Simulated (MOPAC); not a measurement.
# triplet C2BrFO: RM1 (COSMO acetone)

We compute an optimisation with harmonic vibrations of triplet C2BrFO. 

The calculation is run with MOPAC 23.2.5.

2 further runs of the same task are left out: 1 that didn't finish, 1 set aside as unsound or not needed.

## 1. The molecule

C2BrFO: 5 atoms, total charge 0, spin state triplet. As SMILES of the parent species, `O=C=C(F)Br`. The coordinates come from a GFN2-xTB relaxation. That shape belongs to the parent species and isn't relaxed for this state. The run starts from this shape.

Bond lengths: O1–C2 1.160 Å, C2–C3 1.303 Å, C3–F4 1.340 Å, C3–Br5 1.904 Å. Angles: O1–C2–C3 174.2°, C2–C3–F4 126.0°, C2–C3–Br5 117.7°, F4–C3–Br5 116.2°.

## 2. An optimisation with harmonic vibrations at RM1 (COSMO acetone)

File run.mop:

```
RM1 EPS=20.5 CYCLES=200 EF GNORM=0.05 TRIPLET OPEN(2,2) AUX(PRECISION=9) THREADS=1
optimise+frequencies of C2BrFO

O -0.940480 1 -1.084800 1 1.449040 1
C -0.321170 1 -0.566490 1 0.617000 1
C 0.305560 1 0.124240 1 -0.292940 1
F 1.433880 1 -0.238420 1 -0.917700 1
Br -0.477800 1 1.765470 1 -0.855400 1

RM1 THERMO CHARGE=0 OLDGEO FORCE OPEN(2,2) EPS=20.5 TRIPLET AUX(PRECISION=6) THREADS=1
vibrations at the optimised geometry
```

Launch:

```sh
$ mopac run.mop
```

run.out:

```text
MOPAC v23.2.5
RM1 CALCULATION RESULTS

 *  RM1        - The RM1 Hamiltonian to be used
 *  TRIPLET    - SPIN STATE DEFINED AS A TRIPLET
 *  OPEN(M,N)  - THERE ARE 2 ELECTRONS IN 2 LEVELS
 *  EPS=20.5   - USE COSMO IMPLICIT SOLVATION MODEL
 *  EF         - USE EF ROUTINE FOR MINIMUM SEARCH
 *  THREADS=1  - MULTI-THREADING NOT USED
 *  CYCLES=    - DO A MAXIMUM OF 200 STEPS
 *  GNORM      - EXIT WHEN GRADIENT NORM DROPS BELOW 0.050
 *  AUX        - OUTPUT AUXILIARY INFORMATION
RM1 EPS=20.5 CYCLES=200 EF GNORM=0.05 TRIPLET OPEN(2,2) AUX(PRECISION=9) THREADS=1
 optimise+frequencies of C2BrFO

   ATOM   CHEMICAL          X               Y               Z
  NUMBER   SYMBOL      (ANGSTROMS)     (ANGSTROMS)     (ANGSTROMS)

     1       O         -0.94048000  *  -1.08480000  *   1.44904000  *
     2       C         -0.32117000  *  -0.56649000  *   0.61700000  *
     3       C          0.30556000  *   0.12424000  *  -0.29294000  *
     4       F          1.43388000  *  -0.23842000  *  -0.91770000  *
     5      Br         -0.47780000  *   1.76547000  *  -0.85540000  *

          CARTESIAN COORDINATES

    NO.       ATOM           X           Y           Z

     1         O         -0.9405     -1.0848      1.4490
     2         C         -0.3212     -0.5665      0.6170
     3         C          0.3056      0.1242     -0.2929
     4         F          1.4339     -0.2384     -0.9177
     5        Br         -0.4778      1.7655     -0.8554

           Empirical Formula: C2 O F Br  =     5 atoms

      MOLECULAR POINT GROUP   :   Cs

 TRIPLET STATE CALCULATION

      THERE ARE   13 DOUBLY FILLED LEVELS

      RHF CALCULATION, NO. OF DOUBLY OCCUPIED LEVELS = 13

                       NO. OF SINGLY OCCUPIED LEVELS =    2

          Geometry optimization using EF

          DIAGONAL MATRIX USED AS START HESSIAN

 CYCLE:     1 TIME:   0.023 TIME LEFT:  2.00D  GRAD.:   174.541 HEAT: -10.16528
 CYCLE:     2 TIME:   0.035 TIME LEFT:  2.00D  GRAD.:   219.106 HEAT: -11.61693
 CYCLE:     3 TIME:   0.016 TIME LEFT:  2.00D  GRAD.:   175.524 HEAT: -15.04399
 CYCLE:     4 TIME:   0.016 TIME LEFT:  2.00D  GRAD.:   165.057 HEAT: -15.98754
 CYCLE:     5 TIME:   0.012 TIME LEFT:  2.00D  GRAD.:    61.426 HEAT: -20.24678
 CYCLE:     6 TIME:   0.016 TIME LEFT:  2.00D  GRAD.:    55.437 HEAT: -20.95635
 CYCLE:     7 TIME:   0.016 TIME LEFT:  2.00D  GRAD.:    12.629 HEAT: -21.59137
 CYCLE:     8 TIME:   0.016 TIME LEFT:  2.00D  GRAD.:     6.739 HEAT: -21.67826
 CYCLE:     9 TIME:   0.012 TIME LEFT:  2.00D  GRAD.:     7.571 HEAT: -21.83800
 CYCLE:    10 TIME:   0.016 TIME LEFT:  2.00D  GRAD.:     5.587 HEAT: -21.85204
 CYCLE:    11 TIME:   0.027 TIME LEFT:  2.00D  GRAD.:     4.185 HEAT: -21.86939
 CYCLE:    12 TIME:   0.039 TIME LEFT:  2.00D  GRAD.:     4.071 HEAT: -21.88295
 CYCLE:    13 TIME:   0.051 TIME LEFT:  2.00D  GRAD.:     4.047 HEAT: -21.88369

     TRUST RADIUS NOW LESS THAN  0.00010 OPTIMIZATION TERMINATING
      THE GEOMETRY MAY NOT BE COMPLETELY OPTIMIZED
      (TO CONTINUE, ADD 'LET DDMIN=0.0' TO THE KEYWORD LINE)

 -------------------------------------------------------------------------------
 RM1 EPS=20.5 CYCLES=200 EF GNORM=0.05 TRIPLET OPEN(2,2) AUX(PRECISION=9) THREADS=1
 optimise+frequencies of C2BrFO

     GEOMETRY OPTIMISED USING EIGENVECTOR FOLLOWING (EF).
     SCF FIELD WAS ACHIEVED

                              RM1 CALCULATION

          FINAL HEAT OF FORMATION =        -21.88396 KCAL/MOL =     -91.56250 KJ/MOL
          VAN DER WAALS AREA      =        112.98 SQUARE ANGSTROMS

          DIELECTRIC ENERGY       =         -0.26612 EV
          COSMO AREA              =        112.98 SQUARE ANGSTROMS
          COSMO VOLUME            =         97.41 CUBIC ANGSTROMS

          GRADIENT NORM           =          4.04732          =       1.81002 PER ATOM
  TO REDUCE GNORM FURTHER, TRY ADDING KEYWORD 'NOANCI' AND RE-RUN THE JOB
          NO. OF FILLED LEVELS    =         13
          AND NO. OF OPEN LEVELS  =          2
          MOLECULAR WEIGHT        =        138.9238         POINT GROUP:  Cs

          MOLECULAR DIMENSIONS (Angstroms)

            Atom       Atom       Distance
           Br     5    O     1     3.74303
            F     4    O     1     2.60018
            O     1    C     3     0.02884

          SCF CALCULATIONS        =         32

          WALL-CLOCK TIME         =      0.430 SECONDS
          COMPUTATION TIME        =      0.406 SECONDS

       FINAL  POINT  AND  DERIVATIVES

   PARAMETER     ATOM    TYPE            VALUE        GRADIENT
      1          1  O    CARTESIAN X    -0.968842      0.988126  KCAL/ANGSTROM
      2          1  O    CARTESIAN Y    -1.047725     -1.954387  KCAL/ANGSTROM
      3          1  O    CARTESIAN Z     1.459668      0.610320  KCAL/ANGSTROM
      4          2  C    CARTESIAN X    -0.267230      0.134332  KCAL/ANGSTROM
      5          2  C    CARTESIAN Y    -0.672150     -0.587053  KCAL/ANGSTROM
      6          2  C    CARTESIAN Z     0.641454      0.580981  KCAL/ANGSTROM
      7          3  C    CARTESIAN X     0.373299     -1.437187  KCAL/ANGSTROM
      8          3  C    CARTESIAN Y     0.068993      0.473992  KCAL/ANGSTROM
      9          3  C    CARTESIAN Z    -0.356593      0.061040  KCAL/ANGSTROM
     10          4  F    CARTESIAN X     1.488207     -0.930947  KCAL/ANGSTROM
     11          4  F    CARTESIAN Y    -0.326650      0.677766  KCAL/ANGSTROM
     12          4  F    CARTESIAN Z    -0.876787      0.519335  KCAL/ANGSTROM
     13          5 Br    CARTESIAN X    -0.538775      1.245704  KCAL/ANGSTROM
     14          5 Br    CARTESIAN Y     1.854287      1.389672  KCAL/ANGSTROM
     15          5 Br    CARTESIAN Z    -0.864908     -1.771854  KCAL/ANGSTROM
[... 27 lines left out ...]
              NET ATOMIC CHARGES AND DIPOLE CONTRIBUTIONS
[... 7 lines left out ...]
 DIPOLE           X         Y         Z       TOTAL
[... 65 lines left out ...]
          HEAT OF FORMATION =     -21.883308 KCALS/MOLE
[... 11 lines left out ...]
 DIPOLE           X         Y         Z       TOTAL
[... 6 lines left out ...]
                              **** WARNING ****
[... 11 lines left out ...]
          MOLECULAR WEIGHT =  138.92
[... 53 lines left out ...]
          HEAT OF FORMATION =     -21.883308 KCALS/MOLE
[... 15 lines left out ...]
   Root No.       9

                 7 A'

                2111.8

           1   -0.3376
           2   -0.0079
           3   -0.0049
           4    0.5333
           5    0.0293
           6    0.0106
           7   -0.0974
           8    0.0152
           9   -0.0034
          10    0.0103
          11   -0.0262
          12    0.0005
          13   -0.0004
          14    0.0011
          15   -0.0002

           MASS-WEIGHTED COORDINATE ANALYSIS (NORMAL COORDINATES)

   Root No.       1         2         3         4         5         6         7         8

                 1 A'      1 A"      2 A'      3 A'      2 A"      4 A'      5 A'      6 A'

                  91.4     124.9     167.1     415.8     508.5     611.1    1047.9    1806.9

           1    0.1607    0.0090   -0.2278    0.1209    0.0059   -0.4227   -0.4229   -0.1385
[... 13 lines of this table left out ...]
          15    0.0133   -0.0794    0.0225    0.0240    0.0483   -0.0033    0.0008    0.0017

   Root No.       9

                 7 A'

                2111.8

           1   -0.5820
           2   -0.0136
           3   -0.0084
           4    0.7965
           5    0.0438
           6    0.0159
           7   -0.1455
           8    0.0227
           9   -0.0050
          10    0.0194
          11   -0.0492
          12    0.0009
          13   -0.0014
          14    0.0043
          15   -0.0009

          DESCRIPTION OF VIBRATIONS

 VIBRATION          1    1A'         ATOM PAIR     ENERGY CONTRIBUTION    RADIAL
 FREQUENCY            91.37         C 2 -- C 3         +47.0% (384.6%)     15.1%
 TRANSITION DIPOLE   1.9672         C 3 -- Br5         +28.9% (301.7%)     28.6%
 TRAVEL (Ang.)       0.2722         O 1 -- C 2         +12.7% (200.0%)      0.0%
 REDUCED MASS        9.9595         C 3 -- F 4         +11.4% (189.4%)      1.7%
 EFFECTIVE MASS     52.9095
 FORCE CONSTANT      0.0490

 VIBRATION          2    1A"         ATOM PAIR     ENERGY CONTRIBUTION    RADIAL
 FREQUENCY           124.90         C 3 -- F 4         +34.0% (196.5%)      0.1%
 TRANSITION DIPOLE   0.1400         O 1 -- C 2         +33.2% (194.3%)      0.0%
 TRAVEL (Ang.)       0.3752         C 3 -- Br5         +28.2% (179.0%)      0.0%
 REDUCED MASS        3.8343         C 2 -- C 3          +4.7% ( 73.1%)      0.0%
 EFFECTIVE MASS     13.8124
 FORCE CONSTANT      0.0352

 VIBRATION          3    2A'         ATOM PAIR     ENERGY CONTRIBUTION    RADIAL
 FREQUENCY           167.12         C 2 -- C 3         +41.2% (316.2%)      0.7%
 TRANSITION DIPOLE   2.2980         C 3 -- Br5         +35.1% (291.7%)     14.7%
 TRAVEL (Ang.)       0.2311         C 3 -- F 4         +12.5% (173.9%)      1.0%
 REDUCED MASS        7.5537         O 1 -- C 2         +11.3% (165.2%)      2.7%
 EFFECTIVE MASS     30.1090
 FORCE CONSTANT      0.1243

 VIBRATION          4    3A'         ATOM PAIR     ENERGY CONTRIBUTION    RADIAL
 FREQUENCY           415.78         C 3 -- Br5         +32.5% (107.6%)     99.7%
 TRANSITION DIPOLE   1.3672         C 2 -- C 3         +28.0% ( 99.9%)      1.5%
 TRAVEL (Ang.)       0.1514         O 1 -- C 2         +24.3% ( 93.0%)      0.2%
 REDUCED MASS        7.0751         C 3 -- F 4         +15.2% ( 73.5%)      5.9%
 EFFECTIVE MASS     23.3968
 FORCE CONSTANT      0.7206

 VIBRATION          5    2A"         ATOM PAIR     ENERGY CONTRIBUTION    RADIAL
 FREQUENCY           508.51         C 2 -- C 3         +53.7% ( 91.3%)      0.0%
 TRANSITION DIPOLE   0.7147         O 1 -- C 2         +21.9% ( 58.3%)      0.0%
 TRAVEL (Ang.)       0.1607         C 3 -- F 4         +12.5% ( 44.0%)      0.1%
 REDUCED MASS        5.1340         C 3 -- Br5         +11.9% ( 43.0%)      0.0%
 EFFECTIVE MASS     12.4440
 FORCE CONSTANT      0.7822

 VIBRATION          6    4A'         ATOM PAIR     ENERGY CONTRIBUTION    RADIAL
 FREQUENCY           611.08         C 2 -- C 3         +55.0% (125.7%)      2.4%
 TRANSITION DIPOLE   4.4628         C 3 -- Br5         +21.9% ( 79.4%)     95.5%
 TRAVEL (Ang.)       0.1639         O 1 -- C 2         +11.7% ( 58.0%)      2.5%
 REDUCED MASS        4.1077         C 3 -- F 4         +11.4% ( 57.2%)      4.0%
 EFFECTIVE MASS     15.8170
 FORCE CONSTANT      0.9037

 VIBRATION          7    5A'         ATOM PAIR     ENERGY CONTRIBUTION    RADIAL
 FREQUENCY          1047.90         C 2 -- C 3         +43.8% ( 94.8%)     72.4%
 TRANSITION DIPOLE   3.2445         C 3 -- F 4         +25.6% ( 72.5%)      5.1%
 TRAVEL (Ang.)       0.1051         C 3 -- Br5         +24.3% ( 70.5%)     70.2%
 REDUCED MASS        5.8271         O 1 -- C 2          +6.3% ( 35.9%)     31.9%
 EFFECTIVE MASS     13.1854
 FORCE CONSTANT      3.7701

 VIBRATION          8    6A'         ATOM PAIR     ENERGY CONTRIBUTION    RADIAL
 FREQUENCY          1806.93         C 3 -- F 4         +53.0% ( 98.9%)     99.7%
 TRANSITION DIPOLE   5.8045         C 3 -- Br5         +23.0% ( 65.2%)     21.8%
 TRAVEL (Ang.)       0.0727         C 2 -- C 3         +22.7% ( 64.7%)     32.3%
 REDUCED MASS        7.0634         O 1 -- C 2          +1.3% ( 15.7%)     99.9%
 EFFECTIVE MASS     14.3139
 FORCE CONSTANT     13.5877

 VIBRATION          9    7A'         ATOM PAIR     ENERGY CONTRIBUTION    RADIAL
 FREQUENCY          2111.75         O 1 -- C 2         +66.7% ( 98.2%)     99.8%
 TRANSITION DIPOLE  12.4542         C 2 -- C 3         +31.7% ( 67.7%)     94.6%
 TRAVEL (Ang.)       0.0690         C 3 -- F 4          +1.0% ( 11.8%)     87.7%
 REDUCED MASS        6.7103         C 3 -- Br5          +0.6% (  9.7%)      0.4%
 EFFECTIVE MASS     13.3247
 FORCE CONSTANT     17.6311

      SYMMETRY NUMBER FOR POINT-GROUP Cs  =  1

          SYSTEM IS A GROUND STATE

 vibrations at the optimised geometry

          MOLECULE IS NOT LINEAR

          THERE ARE  9 GENUINE VIBRATIONS IN THIS SYSTEM
          THIS THERMODYNAMICS CALCULATION IS LIMITED TO
          MOLECULES WHICH HAVE NO INTERNAL ROTATIONS

                    CALCULATED THERMODYNAMIC PROPERTIES
                                          *
   TEMP. (K)   PARTITION FUNCTION   H.O.F.    ENTHALPY  HEAT CAPACITY ENTROPY
                                   KCAL/MOL   CAL/MOLE    CAL/K/MOL  CAL/K/MOL

 298.00  VIB.     0.1501D+02                  1725.3572     9.7994    11.1720
         ROT.     0.2395D+06                   888.2803     2.9808    27.5952
         INT.     0.3594D+07                  2613.6375    12.7802    38.7671
[... 127 lines of this table left out ...]
         TOT.                      -19.996    5981.6140    19.1860    84.8999

   *: NOTE: HEATS OF FORMATION ARE RELATIVE TO THE
            ELEMENTS IN THEIR STANDARD STATE AT 298K
              (=  Standard Enthalpy of Formation).

            Hvib:  Zero-point energy is not included.
                   frequencies of less than zero cm-1 are not included.
            Hrot = (3/2)RT
            Htra = (3/2)RT + pV = (5/2)RT

            Heat capacity is Cp, not Cv

           FORCE CONSTANT IN CARTESIAN COORDINATES (Millidynes/A)

    ATOM   CHEMICAL       X               Y               Z
   NUMBER   SYMBOL  FORCE CONSTANT  FORCE CONSTANT  FORCE CONSTANT

      1       O       17.343605        0.187900        0.217241
      2       C       20.796196        1.716952        0.946500
      3       C       12.229153        8.789907        0.855025
      4       F        8.101198        6.824146        0.102188
      5      Br        0.207719        2.032845        0.040018

 *                    *
 * JOB ENDED NORMALLY *
 *                    *

 TOTAL JOB TIME:             1.33 SECONDS

 == MOPAC DONE ==
```

Wall time 0.93 s (1 thread of Arm Neoverse N1, shared host).

## 3. Results

At RM1 (COSMO acetone):

```
                   quantity           value
          heat of formation  -21.9 kcal/mol
 lowest harmonic wavenumber         91 cm⁻¹
highest harmonic wavenumber       2112 cm⁻¹
          zero-point energy     41.2 kJ/mol
```

**Reading.** At the final geometry: Bond lengths: O1–C2 1.141 Å, C2–C3 1.398 Å, C3–F4 1.292 Å, C3–Br5 2.068 Å. Angles: O1–C2–C3 165.4°, C2–C3–F4 121.3°, C2–C3–Br5 115.5°, F4–C3–Br5 123.1°. The optimisation stopped short of its gradient threshold. All 9 modes are real. The vibrations are taken at a shape not relaxed at this level, so they aren't the harmonic values of a minimum.
